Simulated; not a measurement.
# KH: the cell at several levels of theory

One table from this session's results is given with a row withheld; the runs are named, their logs left out.

Program: an electronic-structure code. PAW datasets, plane waves, zero pressure. The structure was generated, not taken from experiment, and needn't be the ground state; spin polarisation is off.

**The system as given**

This is the cell as the run starts from it, not yet at rest; its lengths are not the crystal's.

Space group P6_3mc (No. 186), hexagonal; a = 3.618 Å, c = 5.909 Å in the conventional setting, 16.75 Å³ an atom. Near K stand 4 H at 2.22 Å; near H stand 4 K at 2.22 Å.

Coordinates:

```cif
data_structure
_symmetry_space_group_name_H-M 'P6_3mc'
_symmetry_Int_Tables_number 186
_cell_length_a 3.6184
_cell_length_b 3.6184
_cell_length_c 5.9088
_cell_angle_alpha 90.000
_cell_angle_beta 90.000
_cell_angle_gamma 120.000
_cell_volume 67.00
loop_
_atom_site_label
_atom_site_type_symbol
_atom_site_symmetry_multiplicity
_atom_site_Wyckoff_symbol
_atom_site_fract_x
_atom_site_fract_y
_atom_site_fract_z
_atom_site_occupancy
K1 K 2 b 0.33333 0.66667 0.00000 1
H1 H 2 b 0.33333 0.66667 0.37500 1
```

Set-up of the first run:

The input, input.yaml:

```yaml
crystal:
  lattice:
    - [3.618386248, 0.0, 0.0]
    - [-1.809193124, 3.1336144115, 0.0]
    - [0.0, 0.0, 5.908824743]
  atoms:
    - { symbol: K, position: [0.3333333333, 0.6666666667, 0.0] }
    - { symbol: K, position: [0.6666666667, 0.3333333333, 0.5] }
    - { symbol: H, position: [0.3333333333, 0.6666666667, 0.375] }
    - { symbol: H, position: [0.6666666667, 0.3333333333, 0.875] }
kpoints:
  mp_grid: { grid: [12, 12, 4] }
hamiltonian:
  xc: pbe
scf:
  occupations: { method: fermi_dirac, width: 0.02 }
relax:
  f_tol: 0.005
  cell: {}
```

Started as:

```bash
$ dft run input.yaml --threads 2 --pin off --max-ram 2211MiB --backend cpu --events-out ev --progress --plain --runs-dir out
```

Among the steps run: Relaxing with PBE; r2SCAN: cell and atoms; Relaxing with PBEsol; LDA: cell and atoms; HSE06: cell and atoms.

One of the session's tables, all rows but one given; the rest of the session is left out.

| level | a (Å) | c (Å) | volume (Å³/atom) |
| --- | --- | --- | --- |
| PBE | 4.749 | 5.664 | 27.653 |
| r2SCAN | 4.737 | 5.624 | 27.323 |
| PBEsol | ? | ? | ? |
| LDA | 4.584 | 5.438 | 24.739 |
| HSE06 | 4.739 | 5.630 | 27.379 |

Q: Estimate the row for PBEsol from the others.

**Answer.** a (Å): 4.684; c (Å): 5.569; volume (Å³/atom): 26.452. In the column «a (Å)» it lies between LDA (4.584) and r2SCAN (4.737).

LDA gives the smallest cell and PBE the largest; they differ by 11.8 % in volume, a mean of 3.8 % in length. The meshes differ: PBE 12×12×4, r2SCAN 6×6×4, PBEsol 6×6×4, LDA 6×6×4, HSE06 6×6×4. The cell started from the wurtzite prototype, but the relaxation took it to the higher symmetry P6_3/mmc (No. 194), so the name no longer describes it.

Limits of these values: Warnings in the runs' records: structure snapped to symmetry.

Wall-clock times with 4 atoms in the input: PBEsol relaxation, 5 s; LDA relaxation, 5.8 s; r2SCAN relaxation, 14 s; PBE relaxation, 45 s; HSE06 relaxation, 82 s. They ran on 2 threads of Arm Neoverse V1. The times give a sense of scale, and aren't a controlled comparison. The hosts were shared, and the program was a development build.
